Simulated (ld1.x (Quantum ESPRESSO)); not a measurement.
# A TM potential for astatine, from input to tests

Aim: build the potential from the settings below, then test how well it stands in for the atom: other configurations, scattering, ghost states and the plane-wave cutoff that it needs.

The numbers are computed with ld1.x (Quantum ESPRESSO) 7.5 (PBE, scalar-relativistic, spin-unpolarised reference atom).

## 1. The design

Typed settings, in words:

- element: astatine (At, Z = 85)
- type: norm-conserving Troullier–Martins (Kleinman–Bylander form)
- frozen core: [Xe] 4f14
- valence charge: 17
- reference configuration: 5d10 6s2 6p3 (charge +2)
- partial waves: 6s (bound): rc 1.65 bohr; 6p (bound): rc 1.55 bohr; 5d (bound): rc 1.10 bohr
- local potential: the d channel
- core correction: a·sin(br)/r model core, default radius (core density twice the valence density)

The nodes and maxima of the atom's own shells, from an earlier all-electron run, set the scale for the radii.

All-electron outer shells of the reference configuration (PBE, scalar-relativistic, ld1.x):

```csv
shell,level (eV),outermost node (bohr),outermost maximum (bohr)
5p,-135.97,0.46,0.82
5d,-58.65,0.49,0.97
6s,-37.24,0.93,1.68
6p,-23.07,1.07,2.08
5f,-5.56,0.54,3.43
```

## 2. Generating the potential

Contents of At.in:

```
 &input
   title='At', zed=85., rel=1, dft='PBE', iswitch=3,
   config='[Xe] 4f14 5d10 6s2 6p3',
   nld=3, rlderiv=1.80, eminld=-6.0, emaxld=5.0, deld=0.02
 /
 &inputp
   pseudotype=2, tm=.true., lloc=2,
   nlcc=.true.,
   file_pseudopw='At.UPF', file_wfcaegen='ae.wfc', file_wfcncgen='nc.wfc', file_beta='beta', file_chi='chi'
 /
3
6S  1  0   2.00   0.00  1.65  1.65  0.0
6P  2  1   3.00   0.00  1.55  1.55  0.0
5D  3  2  10.00   0.00  1.10  1.10  0.0
 &test
   configts(1)='5d10 6s2 6p3'
 /
```

Launch:

```bash
$ ld1.x < At.in > At.out
```

The output, At.out (without the banner and most projector matrices):

```text
     Program LD1 v.7.5
     --------------------------- All-electron run ----------------------------

     At
     scalar relativistic calculation

     atomic number is 85.00
     dft =PBE   lsd =0 sic =0 latt =0  beta=0.20 tr2=1.0E-14
     Exchange-correlation= PBE
                           (   1   4   3   4   0   0   0)
     mesh =1285 r(mesh) = 100.21809 a.u. xmin = -7.00 dx = 0.01250
     1 Ry =  13.60569312 eV, c = 137.03599908

     n l     nl                  e(Ry)          e(Ha)          e(eV)
     1 0     1S 1( 2.00)     -7053.2395     -3526.6198    -95964.2126
     2 0     2S 1( 2.00)     -1279.8187      -639.9093    -17412.8204
     2 1     2P 1( 6.00)     -1088.2784      -544.1392    -14806.7825
     3 0     3S 1( 2.00)      -313.3308      -156.6654     -4263.0828
     3 1     3P 1( 6.00)      -259.0111      -129.5056     -3524.0260
     4 0     4S 1( 2.00)       -74.8810       -37.4405     -1018.8079
     4 1     4P 1( 6.00)       -57.0986       -28.5493      -776.8656
     3 2     3D 1(10.00)      -206.2555      -103.1277     -2806.2485
     5 0     5S 1( 2.00)       -15.1176        -7.5588      -205.6849
     5 1     5P 1( 6.00)        -9.9934        -4.9967      -135.9667
     4 2     4D 1(10.00)       -37.3324       -18.6662      -507.9326
     4 3     4F 1(14.00)       -15.7090        -7.8545      -213.7319
     5 2     5D 1(10.00)        -4.3109        -2.1554       -58.6527
     6 0     6S 1( 2.00)        -2.7370        -1.3685       -37.2390
     6 1     6P 1( 3.00)        -1.6958        -0.8479       -23.0725

     final scf error:  2.4E-15 reached in  26 iterations

     Etot =  -45733.715499 Ry,  -22866.857750 Ha, -622238.898457 eV

     Ekin =   52286.435651 Ry,   26143.217826 Ha,  711393.197969 eV
     Encl = -114518.016995 Ry,  -57259.008497 Ha,-1558096.996286 eV
     Eh   =   17318.946888 Ry,    8659.473444 Ha,  235636.276569 eV
     Exc  =    -821.081044 Ry,    -410.540522 Ha,  -11171.376709 eV

     normalization and overlap integrals

     s(1S/1S) =  1.000000  <r> =   0.0153  <r2> =    0.0003  r(max) =   0.0093
     s(2S/2S) =  1.000000  <r> =   0.0643  <r2> =    0.0049  r(max) =   0.0541
     s(2P/2P) =  1.000000  <r> =   0.0588  <r2> =    0.0042  r(max) =   0.0454
     s(3S/3S) =  1.000000  <r> =   0.1659  <r2> =    0.0315  r(max) =   0.1526
     s(3P/3P) =  1.000000  <r> =   0.1685  <r2> =    0.0329  r(max) =   0.1545
     s(4S/4S) =  1.000000  <r> =   0.3632  <r2> =    0.1488  r(max) =   0.3438
     s(4P/4P) =  1.000000  <r> =   0.3884  <r2> =    0.1713  r(max) =   0.3614
     s(3D/3D) =  1.000000  <r> =   0.1528  <r2> =    0.0273  r(max) =   0.1249
     s(5S/5S) =  1.000000  <r> =   0.7884  <r2> =    0.6954  r(max) =   0.7370
     s(5P/5P) =  1.000000  <r> =   0.8947  <r2> =    0.9003  r(max) =   0.8248
     s(4D/4D) =  1.000000  <r> =   0.4064  <r2> =    0.1903  r(max) =   0.3706
     s(4F/4F) =  1.000000  <r> =   0.4177  <r2> =    0.2071  r(max) =   0.3270
     s(5D/5D) =  1.000000  <r> =   1.1176  <r2> =    1.4315  r(max) =   0.9703
     s(6S/6S) =  1.000000  <r> =   1.8842  <r2> =    3.9733  r(max) =   1.6818
     s(6P/6P) =  1.000000  <r> =   2.3553  <r2> =    6.2361  r(max) =   2.0800

     ------------------------ End of All-electron run ------------------------

     --------------------- Generating NC pseudopotential ---------------------

      Generating local pot.: lloc=2, matching radius rcloc =   1.1000

      Computing core charge for nlcc:

       r > 0.79 : true rho core
       r < 0.79 : rho core = a sin(br)/r    a=  37.55  b=   3.08

      Integrated core pseudo-charge :  15.47

      Wfc   6S  rcut= 1.661  Using Troullier-Martins method

      Wfc   6P  rcut= 1.541  Using Troullier-Martins method

     ------------------- End of pseudopotential generation -------------------

     [... the all-electron block is printed once more ...]


     Computing logarithmic derivative in   1.80150
     Computing logarithmic derivative in   1.80150
     Computing the partial wave expansion
     R is outside the sphere for l=    0 j= 0.00
     R is outside the sphere for l=    1 j= 0.00
       no projector for channel:   2

     ---------------------- Testing the pseudopotential ----------------------

     At
     scalar relativistic calculation

     atomic number is 85.00   valence charge is 17.00
     dft =PBE   lsd =0 sic =0 latt =0  beta=0.20 tr2=1.0E-14
     mesh =1285 r(mesh) = 100.21809 xmin = -7.00 dx = 0.01250

     n l     nl             e AE (Ry)        e PS (Ry)    De AE-PS (Ry)
     3 2     5D   1(10.00)       -4.31089       -4.31092        0.00003
     1 0     6S   1( 2.00)       -2.73701       -2.73703        0.00001
     2 1     6P   1( 3.00)       -1.69580       -1.69577       -0.00002

     eps = 6.6E-15  iter = 12

     Etot =  -45733.715499 Ry,  -22866.857750 Ha, -622238.898457 eV
     Etotps =  -227.066697 Ry,    -113.533349 Ha,   -3089.399805 eV

     Ekin =      97.599065 Ry,      48.799532 Ha,    1327.902926 eV
     Encl =    -409.113371 Ry,    -204.556685 Ha,   -5566.270978 eV
     Ehrt =     140.492943 Ry,      70.246472 Ha,    1911.503871 eV
     Ecxc =     -61.793159 Ry,     -30.896579 Ha,    -840.738753 eV
     (Ecc =     -36.206902 Ry,     -18.103451 Ha,    -492.620001 eV)
     Epseu=       5.747824 Ry,       2.873912 Ha,      78.203130 eV

     ---------------------- End of pseudopotential test ----------------------
```

It took 5.3 s on 1 thread of Intel Xeon 6975P-C, shared host. (Generation and the later configuration tests together.)

Partial waves on a coarse radial grid (AE all-electron, PS pseudo):

| r (bohr) | 6s AE | 6s PS | 6p AE | 6p PS |
| --- | --- | --- | --- | --- |
| 0.082 | -0.0757 | 0.0162 | -0.0803 | 0.0200 |
| 0.165 | -0.0941 | 0.0333 | -0.0857 | 0.0748 |
| 0.248 | 0.2642 | 0.0517 | 0.1865 | 0.1479 |
| 0.330 | 0.2523 | 0.0719 | 0.2310 | 0.2170 |
| 0.413 | -0.0097 | 0.0953 | 0.0778 | 0.2654 |
| 0.495 | -0.2756 | 0.1221 | -0.1237 | 0.2839 |
| 0.578 | -0.4316 | 0.1539 | -0.2842 | 0.2763 |
| 0.660 | -0.4552 | 0.1910 | -0.3668 | 0.2534 |
| 0.742 | -0.3750 | 0.2347 | -0.3750 | 0.2268 |
| 0.825 | -0.2268 | 0.2864 | -0.3234 | 0.2049 |
| 0.908 | -0.0460 | 0.3460 | -0.2307 | 0.1933 |
| 0.990 | 0.1383 | 0.4125 | -0.1161 | 0.1947 |
| 1.072 | 0.3115 | 0.4853 | 0.0079 | 0.2113 |
| 1.155 | 0.4655 | 0.5629 | 0.1332 | 0.2462 |
| 1.238 | 0.5935 | 0.6404 | 0.2515 | 0.3009 |
| 1.320 | 0.6935 | 0.7120 | 0.3578 | 0.3725 |
| 1.402 | 0.7682 | 0.7736 | 0.4513 | 0.4534 |
| 1.485 | 0.8207 | 0.8215 | 0.5323 | 0.5323 |
| 1.568 | 0.8523 | 0.8524 | 0.5994 | 0.5994 |
| 1.650 | 0.8666 | 0.8666 | 0.6528 | 0.6528 |
| 1.733 | 0.8666 | 0.8666 | 0.6946 | 0.6946 |
| 1.815 | 0.8551 | 0.8551 | 0.7250 | 0.7250 |
| 1.898 | 0.8341 | 0.8341 | 0.7456 | 0.7456 |
| 1.980 | 0.8064 | 0.8064 | 0.7574 | 0.7574 |
| 2.062 | 0.7734 | 0.7734 | 0.7615 | 0.7615 |
| 2.145 | 0.7363 | 0.7363 | 0.7591 | 0.7591 |

(Part 1 of 2 ends here.)
